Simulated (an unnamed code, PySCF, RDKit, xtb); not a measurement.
**C3H4N2OS: ranking a sample of isomers**

A sample of isomers of C3H4N2OS is drawn. Aim: find which of them has the lowest free energy at 298.15 K, then its properties. The sample is small against all isomers, and the most stable one of this formula need not be in it.

The funnel: GFN2-xTB relaxations, single points with a density functional, relaxations at PBE0-D3(BJ)/def2-SVP, harmonic vibrations (at GFN2-xTB), and a last energy at a higher level. All values are calculated.

### 1 Candidates

Isomers were taken from a list of plausible structures; this is a sample, not all of them. That gives 11 candidates.

| label | SMILES | spin |
| --- | --- | --- |
| c013 | COc1ncsn1 | singlet |
| c092 | CSc1ncno1 | singlet |
| c252 | CSc1nnco1 | singlet |
| c276 | COc1ncns1 | singlet |
| c407 | COc1cnsn1 | singlet |
| c575 | COc1nncs1 | singlet |
| c586 | O=[SH]c1c[nH]cn1 | singlet |
| c603 | OCc1ncsn1 | singlet |
| c795 | CSc1ncon1 | singlet |
| c886 | COc1csnn1 | singlet |
| c990 | OCc1ncns1 | singlet |

Candidates are built by distance geometry, with a force field where one applies, in up to four conformers (letters a to d).

### 2 First filter: tight binding

All 17 starts are relaxed the same way. One of them, c575a (taken from a list of plausible isomers, embedded by distance geometry and MMFF94), in full:

The input, start.xyz:

```xyz
11
c575a
C      1.251580    -2.156982     0.293837
C      0.137492    -0.086124     0.549330
C     -1.403373     1.620687     0.155738
N     -0.691709    -0.431111    -0.409996
N     -1.604448     0.551509    -0.647231
O      1.152805    -0.910266     0.975111
S     -0.132197     1.397249     1.245526
H      1.420273    -2.019490    -0.744706
H      0.335101    -2.754173     0.448835
H      2.040338    -2.724946     0.702688
H     -2.012503     2.528778     0.133025
```

Run with:

```
$ xtb start.xyz --gfn 2 --opt
```

Log (excerpt; [...] marks lines left out):

```text
* xtb version 6.7.1
[...]
          :  # basis functions                  38          :
[...]
          :  # electrons                        38          :
[...]
          :  Hamiltonian                  GFN2-xTB          :
[...]
          :  net charge                          0          :
          :  unpaired electrons                  0          :
[...]
   *** convergence criteria satisfied after 12 iterations ***
[...]
   *** GEOMETRY OPTIMIZATION CONVERGED AFTER 8 ITERATIONS ***
[...]
   *** convergence criteria satisfied after 3 iterations ***
[...]
         ::                     SUMMARY                     ::
         :::::::::::::::::::::::::::::::::::::::::::::::::::::
         :: total energy             -21.599246445896 Eh    ::
         :: gradient norm              0.000759759687 Eh/a0 ::
         :: HOMO-LUMO gap              3.509948815973 eV    ::
         ::.................................................::
         :: SCC energy               -21.805767238444 Eh    ::
         :: -> isotropic ES            0.024975711024 Eh    ::
         :: -> anisotropic ES          0.001433099559 Eh    ::
         :: -> anisotropic XC          0.013091129700 Eh    ::
         :: -> dispersion             -0.008194217431 Eh    ::
         :: repulsion energy           0.206520792548 Eh    ::
         :: add. restraining           0.000000000000 Eh    ::
         :: total charge               0.000000000000 e     ::
         :::::::::::::::::::::::::::::::::::::::::::::::::::::
[...]
        19        2.0000           -0.3997646             -10.8781 (HOMO)
        20                         -0.2707764              -7.3682 (LUMO)
[...]
          | TOTAL ENERGY              -21.599246445896 Eh   |
          | GRADIENT NORM               0.000759759687 Eh/α |
          | HOMO-LUMO GAP               3.509948815973 eV   |
           -------------------------------------------------
[...]
```

### 3 Distinct minima at GFN2-xTB

17 of the 17 relaxations converged. 17 distinct structures remain:

| label | start | SMILES after | spin | energy (kcal/mol) |
| --- | --- | --- | --- | --- |
| c013b | drawn | COc1ncsn1 | singlet | 0.0 |
| c276a | drawn | COc1ncns1 | singlet | 0.3 |
| c013a | drawn | COc1ncsn1 | singlet | 0.9 |
| c276b | drawn | COc1ncns1 | singlet | 1.9 |
| c407a | drawn | COc1cnsn1 | singlet | 4.9 |
| c603a | drawn | OCc1ncsn1 | singlet | 9.0 |
| c990a | drawn | OCc1ncns1 | singlet | 9.3 |
| c575a | drawn | COc1nncs1 | singlet | 13.7 |
| c252a | drawn | CSc1nnco1 | singlet | 15.5 |
| c575b | drawn | COc1nncs1 | singlet | 16.1 |
| c252b | drawn | CSc1nnco1 | singlet | 18.4 |
| c886a | drawn | COc1csnn1 | singlet | 21.9 |
| c586a | drawn | O=[SH]c1c[nH]cn1 | singlet | 26.1 |
| c092a | drawn | CSc1ncno1 | singlet | 26.2 |
| c092b | drawn | CSc1ncno1 | singlet | 27.3 |
| c795b | drawn | CSc1ncon1 | singlet | 28.0 |
| c795a | drawn | CSc1ncon1 | singlet | 28.6 |

### 4 Second filter: single points

A choice of the minima (the low ones first, few conformers of a pattern, up to a cap) and the lowest that fell apart get a single point at r2SCAN-D4/def2-SVP on the tight-binding geometry, and one at HF/STO-3G for comparison. The lowest singlets are also tried as triplets at the same geometry (label ending in t). Within 30 kcal/mol but not screened, among others: c795a. The first, c013b:

The input, input.yaml:

```yaml
crystal:
  periodic: [false, false, false]
  atoms:
    - {symbol: C, position_ang: [-1.110988, 2.550031, -0.493584]}
    - {symbol: C, position_ang: [0.289131, 0.740611, -0.861339]}
    - {symbol: C, position_ang: [1.423608, -1.073876, -1.090922]}
    - {symbol: N, position_ang: [1.435375, 0.190131, -1.336231]}
    - {symbol: N, position_ang: [-0.579922, -0.046501, -0.274304]}
    - {symbol: O, position_ang: [0.104284, 2.038721, -1.011892]}
    - {symbol: S, position_ang: [-0.011081, -1.576683, -0.273413]}
    - {symbol: H, position_ang: [-1.094484, 3.618462, -0.695831]}
    - {symbol: H, position_ang: [-1.966489, 2.080625, -0.984646]}
    - {symbol: H, position_ang: [-1.179446, 2.364751, 0.580805]}
    - {symbol: H, position_ang: [2.211731, -1.744951, -1.362140]}
basis:
  gaussian: {orbitals: def2-SVP}
hamiltonian: {xc: r2scan, dispersion: d4}
scf: {lower_state_search: off}
```

Run with:

```
$ dft run input.yaml --threads 2 --pin off --max-ram 4350MiB --events-out events.jsonl --progress --plain --runs-dir runs
```

Log (excerpt; [...] marks lines left out):

```text
Warning: RAYON_NUM_THREADS=2 ignored (pool sized by the plan → 2); use --threads N
Functional definition: r2SCAN
  name "r2SCAN"
[...]
1398 factors; their error is unknown
[...]
mean field -19023.06221968 eV, -699.0846422784 hartree, gradient 3.6e-6 eV, S^2 0.000000; 0 other end points of the search recorded, 0 dependent functions left out
reference -19023.06222817 eV, -699.0846425907 hartree; 30, 30 occupied and 92, 92 virtual orbitals, 1398 factors
Total energy: -19023.13779077 eV, -699.0874194648 hartree
Checks for a lower state left out: stability, starts, cluster_reference, orbital_swaps, neighbouring_geometries, increment
```

Wall time 2.5 s (2 threads of Intel Xeon at 2.70GHz, shared host).

Relative energies in kcal/mol, each column from its lowest structure that stays in one piece:

| label | SMILES | spin | GFN2-xTB | HF/STO-3G | r2SCAN-D4/def2-SVP |
| --- | --- | --- | --- | --- | --- |
| c013b | COc1ncsn1 | singlet | 0.0 | 5.6 | 0.0 |
| c276a | COc1ncns1 | singlet | 0.3 | 2.2 | 0.3 |
| c603a | OCc1ncsn1 | singlet | 9.0 | 12.9 | 0.4 |
| c990a | OCc1ncns1 | singlet | 9.3 | 13.3 | 0.9 |
| c013a | COc1ncsn1 | singlet | 0.9 | 7.4 | 1.9 |
| c276b | COc1ncns1 | singlet | 1.9 | 9.2 | 3.0 |
| c407a | COc1cnsn1 | singlet | 4.9 | 10.6 | 7.4 |
| c252a | CSc1nnco1 | singlet | 15.5 | 0.2 | 14.8 |
| c575a | COc1nncs1 | singlet | 13.7 | 11.9 | 15.9 |
| c252b | CSc1nnco1 | singlet | 18.4 | 1.7 | 17.1 |
| c092a | CSc1ncno1 | singlet | 26.2 | 0.0 | 19.0 |
| c092b | CSc1ncno1 | singlet | 27.3 | 0.8 | 19.5 |
| c575b | COc1nncs1 | singlet | 16.1 | 19.9 | 19.6 |
| c795b | CSc1ncon1 | singlet | 28.0 | 1.8 | 19.9 |
| c886a | COc1csnn1 | singlet | 21.9 | 24.4 | 25.4 |
| c586a | O=[SH]c1c[nH]cn1 | singlet | 26.1 | 132.4 | 34.4 |
| c013bt | COc1ncsn1 | triplet | – | – | 87.3 |
| c603at | OCc1ncsn1 | triplet | – | – | 91.9 |
| c276at | COc1ncns1 | triplet | – | – | 92.3 |

### 5 Third filter: density-functional geometries

6 candidates are relaxed at PBE0-D3(BJ)/def2-SVP (chosen among the lowest in one piece, one conformer a pattern). The first, c013b:

The input, input.yaml:

```yaml
crystal:
  periodic: [false, false, false]
  atoms:
    - symbol: C
      position_ang: [-1.110988, 2.550031, -0.493584]
    - symbol: C
      position_ang: [0.289131, 0.740611, -0.861339]
    - symbol: C
      position_ang: [1.423608, -1.073876, -1.090922]
    - symbol: "N"
      position_ang: [1.435375, 0.190131, -1.336231]
    - symbol: "N"
      position_ang: [-0.579922, -0.046501, -0.274304]
    - symbol: O
      position_ang: [0.104284, 2.038721, -1.011892]
    - symbol: S
      position_ang: [-0.011081, -1.576683, -0.273413]
    - symbol: H
      position_ang: [-1.094484, 3.618462, -0.695831]
    - symbol: H
      position_ang: [-1.966489, 2.080625, -0.984646]
    - symbol: H
      position_ang: [-1.179446, 2.364751, 0.580805]
    - symbol: H
      position_ang: [2.211731, -1.744951, -1.362140]
basis:
  gaussian: {orbitals: def2-SVP}
scf: {lower_state_search: off}
relax: {f_tol: 0.006}
hamiltonian: {xc: {name: PBE0}, dispersion: d3bj}
```

Run with:

```
$ dft run input.yaml --threads 2 --pin off --max-ram 4350MiB --events-out events.jsonl --progress --plain --runs-dir runs
```

Log (excerpt; [...] marks lines left out):

```text
Warning: RAYON_NUM_THREADS=2 ignored (pool sized by the plan → 2); use --threads N
[...]
Functional definition: PBE0
  name "PBE0"
[...]
1359 factors; integrals over basis functions are off by at most 3.7e-4 eV
[...]
mean field -19015.28320169 eV, -698.7987686403 hartree, gradient 1.2e-6 eV, S^2 0.000000; 0 other end points of the search recorded, 0 dependent functions left out
[...]
Atom 7 at    -1.083886     3.632813    -0.708746 Å, force    -0.000339    -0.000565     0.000305 eV/Å
Atom 8 at    -1.979766     2.092894    -0.982969 Å, force    -0.000097     0.000216    -0.000050 eV/Å
Atom 9 at    -1.189327     2.385957     0.588724 Å, force    -0.000040     0.000328    -0.000033 eV/Å
Atom 10 at     2.238695    -1.758496    -1.374200 Å, force     0.001008    -0.000973    -0.000398 eV/Å
Dipole moment:    -0.101598    -0.188068     0.086187 e Å
Checks for a lower state left out: stability, starts, cluster_reference, orbital_swaps, neighbouring_geometries, increment
```

Wall time 21 s (2 threads of Intel Xeon at 2.70GHz, shared host).

Energy change by step (eV): 0.0000, -0.0282, -0.0356, -0.0362, -0.0365, -0.0365.

After the run. Bond lengths: C2–N4 1.366 Å, C3–N4 1.297 Å, C2–N5 1.311 Å, C1–O6 1.412 Å, C2–O6 1.322 Å, C3–S7 1.722 Å, N5–S7 1.659 Å, C1–H8 1.096 Å, C1–H9 1.101 Å, C1–H10 1.101 Å, C3–H11 1.093 Å. Some angles: C2–N4–C3 108.0°, N4–C2–N5 120.1°, N4–C2–O6 117.2°, N5–C2–O6 122.8°, N4–C3–S7 112.8°, C2–N5–S7 107.5°, C1–O6–C2 116.4°, C3–S7–N5 91.7°, N4–C3–H11 124.0°, S7–C3–H11 123.2°.

### 6 After refinement

| label | spin | r2SCAN-D4/def2-SVP (kcal/mol) | PBE0-D3(BJ)/def2-SVP, relaxed (kcal/mol) | time |
| --- | --- | --- | --- | --- |
| c603a | singlet | 0.4 | 0.0 | 48 s |
| c990a | singlet | 0.9 | 0.4 | 43 s |
| c013b | singlet | 0.0 | 1.3 | 21 s |
| c276a | singlet | 0.3 | 1.5 | 21 s |
| c407a | singlet | 7.4 | 8.8 | 20 s |
| c252a | singlet | 14.8 | 14.6 | 17 s |

c603a: Bond lengths: C1–C2 1.497 Å, C2–N4 1.365 Å, C3–N4 1.300 Å, C2–N5 1.310 Å, C1–O6 1.387 Å, C3–S7 1.721 Å, N5–S7 1.657 Å, O6–H8 0.968 Å, C1–H9 1.108 Å, C1–H10 1.108 Å, C3–H11 1.093 Å. Some angles: C1–C2–N4 121.8°, C1–C2–N5 119.0°, N4–C2–N5 119.1°, C2–C1–O6 112.5°, C2–N4–C3 108.6°, N4–C3–S7 112.6°, C2–N5–S7 108.3°, C3–S7–N5 91.4°, C2–C1–H9 107.5°, C2–C1–H10 107.5°.

c990a: Bond lengths: C1–C2 1.499 Å, C2–N4 1.305 Å, C3–N4 1.362 Å, C3–N5 1.305 Å, C1–O6 1.385 Å, C2–S7 1.723 Å, N5–S7 1.663 Å, O6–H8 0.970 Å, C1–H9 1.105 Å, C1–H10 1.111 Å, C3–H11 1.093 Å. Some angles: C1–C2–N4 120.9°, C1–C2–S7 127.7°, N4–C2–S7 111.4°, C2–C1–O6 111.2°, C2–N4–C3 109.3°, N4–C3–N5 119.6°, C3–N5–S7 107.6°, C2–S7–N5 92.2°, C2–C1–H9 109.7°, C2–C1–H10 107.4°.

c013b: Bond lengths: C2–N4 1.366 Å, C3–N4 1.297 Å, C2–N5 1.311 Å, C1–O6 1.412 Å, C2–O6 1.322 Å, C3–S7 1.722 Å, N5–S7 1.659 Å, C1–H8 1.096 Å, C1–H9 1.101 Å, C1–H10 1.101 Å, C3–H11 1.093 Å. Some angles: C2–N4–C3 108.0°, N4–C2–N5 120.1°, N4–C2–O6 117.2°, N5–C2–O6 122.8°, N4–C3–S7 112.8°, C2–N5–S7 107.5°, C1–O6–C2 116.4°, C3–S7–N5 91.7°, N4–C3–H11 124.0°, S7–C3–H11 123.2°.

c276a: Bond lengths: C2–N4 1.301 Å, C3–N4 1.362 Å, C3–N5 1.304 Å, C1–O6 1.421 Å, C2–O6 1.314 Å, C2–S7 1.738 Å, N5–S7 1.671 Å, C1–H8 1.096 Å, C1–H9 1.100 Å, C1–H10 1.100 Å, C3–H11 1.094 Å. Some angles: C2–N4–C3 108.1°, N4–C2–O6 126.4°, N4–C2–S7 112.6°, O6–C2–S7 121.0°, N4–C3–N5 120.6°, C3–N5–S7 107.7°, C1–O6–C2 116.2°, C2–S7–N5 91.1°, N4–C3–H11 119.8°, N5–C3–H11 119.5°.

### 7 Harmonic analysis of the finalists

The lowest few in one piece go on as finalists (c252a drops out). In this search the thermal terms come from GFN2-xTB at its own nearest minimum. The first, c603a:

The input, start.xyz:

```xyz
11
c603a
C      0.368906    -0.274147     1.779920
C     -0.522771     0.843369     1.337175
C     -1.179151     2.894139     1.125189
N     -0.243600     2.146511     1.630149
N     -1.601203     0.561810     0.648339
O     -0.100354    -1.516514     1.380812
S     -2.382138     1.980967     0.300999
H     -0.919477    -1.359688     0.888542
H      1.381319    -0.071527     1.377643
H      0.463101    -0.208767     2.881925
H     -1.209289     3.983757     1.208477
```

Run with:

```
$ xtb start.xyz --gfn 2 --ohess tight
```

Log (excerpt; [...] marks lines left out):

```text
[...]
         ::                     SUMMARY                     ::
         :::::::::::::::::::::::::::::::::::::::::::::::::::::
         :: total energy             -21.606664508497 Eh    ::
         :: gradient norm              0.000131869323 Eh/a0 ::
         :: HOMO-LUMO gap              3.248360041348 eV    ::
         ::.................................................::
         :: SCC energy               -21.815717256279 Eh    ::
         :: -> isotropic ES            0.040299046203 Eh    ::
         :: -> anisotropic ES          0.001431922888 Eh    ::
         :: -> anisotropic XC          0.010418314370 Eh    ::
         :: -> dispersion             -0.008272758804 Eh    ::
         :: repulsion energy           0.209052747782 Eh    ::
         :: add. restraining           0.000000000000 Eh    ::
         :: total charge              -0.000000000000 e     ::
         :::::::::::::::::::::::::::::::::::::::::::::::::::::
[...]
          | TOTAL ENERGY              -21.606664508498 Eh   |
          | TOTAL ENTHALPY            -21.527059358450 Eh   |
          | TOTAL FREE ENERGY         -21.564325175191 Eh   |
          | GRADIENT NORM               0.000131912332 Eh/α |
[...]
```

### 8 Zero-point energy and free-energy terms

As xtb prints them, at 298.15 K, with its own treatment of low modes:

| label | SMILES | spin | lowest mode (cm⁻¹) | zero-point (kcal/mol) | G − E (kcal/mol) |
| --- | --- | --- | --- | --- | --- |
| c603a | OCc1ncsn1 | singlet | 94i | 45.6 | 26.6 |
| c990a | OCc1ncns1 | singlet | 58 | 46.1 | 26.4 |
| c013b | COc1ncsn1 | singlet | 128 | 46.4 | 27.0 |
| c276a | COc1ncns1 | singlet | 102 | 46.3 | 26.7 |
| c407a | COc1cnsn1 | singlet | 124 | 46.2 | 26.8 |

c603a keeps an imaginary mode, so the thermal terms were not taken at a true minimum.

### 9 Energies at the top level

Single points at CCSD(T)/def2-SVP + MP2/def2-TZVPP - MP2/def2-SVP on the refined geometries decide the order.

c603a, CCSD(T)/def2-SVP:

The input, input.yaml:

```yaml
basis:
  gaussian:
    orbitals: def2-SVP
crystal:
  periodic: [false, false, false]
  atoms:
    - {symbol: C, position_ang: [0.368906, -0.274147, 1.779920]}
    - {symbol: C, position_ang: [-0.522771, 0.843369, 1.337175]}
    - {symbol: C, position_ang: [-1.179151, 2.894139, 1.125189]}
    - {symbol: "N", position_ang: [-0.243600, 2.146511, 1.630149]}
    - {symbol: "N", position_ang: [-1.601203, 0.561810, 0.648339]}
    - {symbol: O, position_ang: [-0.100354, -1.516514, 1.380812]}
    - {symbol: S, position_ang: [-2.382138, 1.980967, 0.300999]}
    - {symbol: H, position_ang: [-0.919477, -1.359688, 0.888542]}
    - {symbol: H, position_ang: [1.381319, -0.071527, 1.377643]}
    - {symbol: H, position_ang: [0.463101, -0.208767, 2.881925]}
    - {symbol: H, position_ang: [-1.209289, 3.983757, 1.208477]}
correlation:
  method: ccsd_t
  frozen_orbitals: {H: 0, "N": 1, O: 1, C: 1, S: 5}
```

Run with:

```
$ dft run input.yaml --threads 2 --pin off --max-ram 4350MiB --events-out events.jsonl --progress --plain --runs-dir runs
```

Log (excerpt; [...] marks lines left out):

```text
Warning: RAYON_NUM_THREADS=2 ignored (pool sized by the plan → 2); use --threads N
Functional definition: HF
  name "HF"
[...]
1222 factors; integrals over basis functions are off by at most 1.2e-3 eV
[...]
mean field -18961.78602563 eV, -696.8327836817 hartree, gradient 3.5e-6 eV, S^2 0.000000; 0 other end points of the search recorded, 0 dependent functions left out
11 core orbitals not correlated: weight in the atoms' cores, before any rotation towards them, 1.000 or more for the frozen orbitals, at most 0.000 for the correlated occupied ones
reference -18961.78602563 eV, -696.8327836817 hartree; 19, 19 occupied and 92, 92 virtual orbitals, 1222 factors
second order -28.08766349 eV of doubles, -0.00000000 eV of singles
cycle   1  -27.98499234 eV  change    1.0e-1 eV  update   1.4e-1
[...]
cycle  10  -29.00498575 eV  change   -4.3e-5 eV  update   3.8e-5
perturbative correction -1.16366133 eV, -0.0427637651 hartree
Total energy: -18991.95467270 eV, -697.9414610126 hartree
```

Wall time 17 s (2 threads of Intel Xeon at 2.70GHz, shared host); peak memory 0.77 GiB.

### 10 c603a at MP2/def2-TZVPP

input.yaml, as its differences from that of step 9:

```diff
@@ -1,4 +1 @@
-basis:
-  gaussian:
-    orbitals: def2-SVP
 crystal:
@@ -9,3 +6,3 @@
     - {symbol: C, position_ang: [-1.179151, 2.894139, 1.125189]}
-    - {symbol: "N", position_ang: [-0.243600, 2.146511, 1.630149]}
+    - {symbol: N, position_ang: [-0.243600, 2.146511, 1.630149]}
     - {symbol: "N", position_ang: [-1.601203, 0.561810, 0.648339]}
@@ -17,4 +14,7 @@
     - {symbol: H, position_ang: [-1.209289, 3.983757, 1.208477]}
+basis:
+  gaussian:
+    orbitals: def2-TZVPP
 correlation:
-  method: ccsd_t
+  method: mp2
   frozen_orbitals: {H: 0, "N": 1, O: 1, C: 1, S: 5}
```

Run with:

```
$ dft run input.yaml --threads 2 --pin off --max-ram 4350MiB --events-out events.jsonl --progress --plain --runs-dir runs
```

Log (excerpt; [...] marks lines left out):

```text
Warning: RAYON_NUM_THREADS=2 ignored (pool sized by the plan → 2); use --threads N
Functional definition: HF
  name "HF"
[...]
1750 factors; integrals over basis functions are off by at most 1.1e-3 eV
[...]
mean field -18975.34183290 eV, -697.3309504104 hartree, gradient 2.3e-6 eV, S^2 0.000000; 0 other end points of the search recorded, 0 dependent functions left out
11 core orbitals not correlated: weight in the atoms' cores, before any rotation towards them, 1.000 or more for the frozen orbitals, at most 0.000 for the correlated occupied ones
reference -18975.34183290 eV, -697.3309504104 hartree; 19, 19 occupied and 254, 254 virtual orbitals, 1750 factors
second order -35.01366468 eV of doubles, -0.00000000 eV of singles
Total energy: -19010.35549758 eV, -698.6176788544 hartree
```

It took 9.6 s on 2 threads of Intel Xeon at 2.70GHz, shared host; peak memory 0.84 GiB.

### 11 c990a at CCSD(T)/def2-SVP

The input, input.yaml:

```yaml
crystal:
  periodic: [false, false, false]
  atoms:
    - {symbol: C, position_ang: [0.442951, 2.246545, 0.786618]}
    - {symbol: C, position_ang: [-0.438370, 1.264426, 0.075086]}
    - {symbol: C, position_ang: [-2.052419, -0.175564, -0.160014]}
    - {symbol: N, position_ang: [-1.372095, 0.615702, 0.715875]}
    - {symbol: N, position_ang: [-1.714661, -0.180094, -1.420943]}
    - {symbol: O, position_ang: [0.366804, 2.083922, 2.160412]}
    - {symbol: S, position_ang: [-0.437760, 0.869216, -1.602370]}
    - {symbol: H, position_ang: [-0.454730, 1.597880, 2.331609]}
    - {symbol: H, position_ang: [1.487075, 2.123638, 0.447698]}
    - {symbol: H, position_ang: [0.131242, 3.264157, 0.466492]}
    - {symbol: H, position_ang: [-2.876481, -0.804116, 0.187761]}
basis:
  gaussian:
    orbitals: def2-SVP
correlation:
  method: ccsd_t
  frozen_orbitals: {H: 0, "N": 1, O: 1, C: 1, S: 5}
```

Run with:

```
$ dft run input.yaml --threads 2 --pin off --max-ram 4350MiB --events-out events.jsonl --progress --plain --runs-dir runs
```

Log (excerpt; [...] marks lines left out):

```text
Warning: RAYON_NUM_THREADS=2 ignored (pool sized by the plan → 2); use --threads N
Functional definition: HF
  name "HF"
[...]
1221 factors; integrals over basis functions are off by at most 1.3e-3 eV
[...]
mean field -18961.74694513 eV, -696.8313474999 hartree, gradient 3.2e-6 eV, S^2 0.000000; 0 other end points of the search recorded, 0 dependent functions left out
11 core orbitals not correlated: weight in the atoms' cores, before any rotation towards them, 1.000 or more for the frozen orbitals, at most 0.000 for the correlated occupied ones
reference -18961.74694513 eV, -696.8313474999 hartree; 19, 19 occupied and 92, 92 virtual orbitals, 1221 factors
second order -28.11497400 eV of doubles, -0.00000000 eV of singles
cycle   1  -28.00229215 eV  change    1.1e-1 eV  update   1.4e-1
[...]
cycle  10  -29.02903380 eV  change   -1.6e-7 eV  update   3.0e-5
perturbative correction -1.16870041 eV, -0.0429489480 hartree
Total energy: -18991.94467934 eV, -697.9410937635 hartree
```

Run time: 18 s. Hardware: 2 threads of Intel Xeon at 2.70GHz, shared host; peak memory 0.77 GiB.

For c407a the log finds that unrestricted Hartree-Fock orbitals lie lower, a sign to watch the closed-shell reference there.

[end of part 1 of 2]
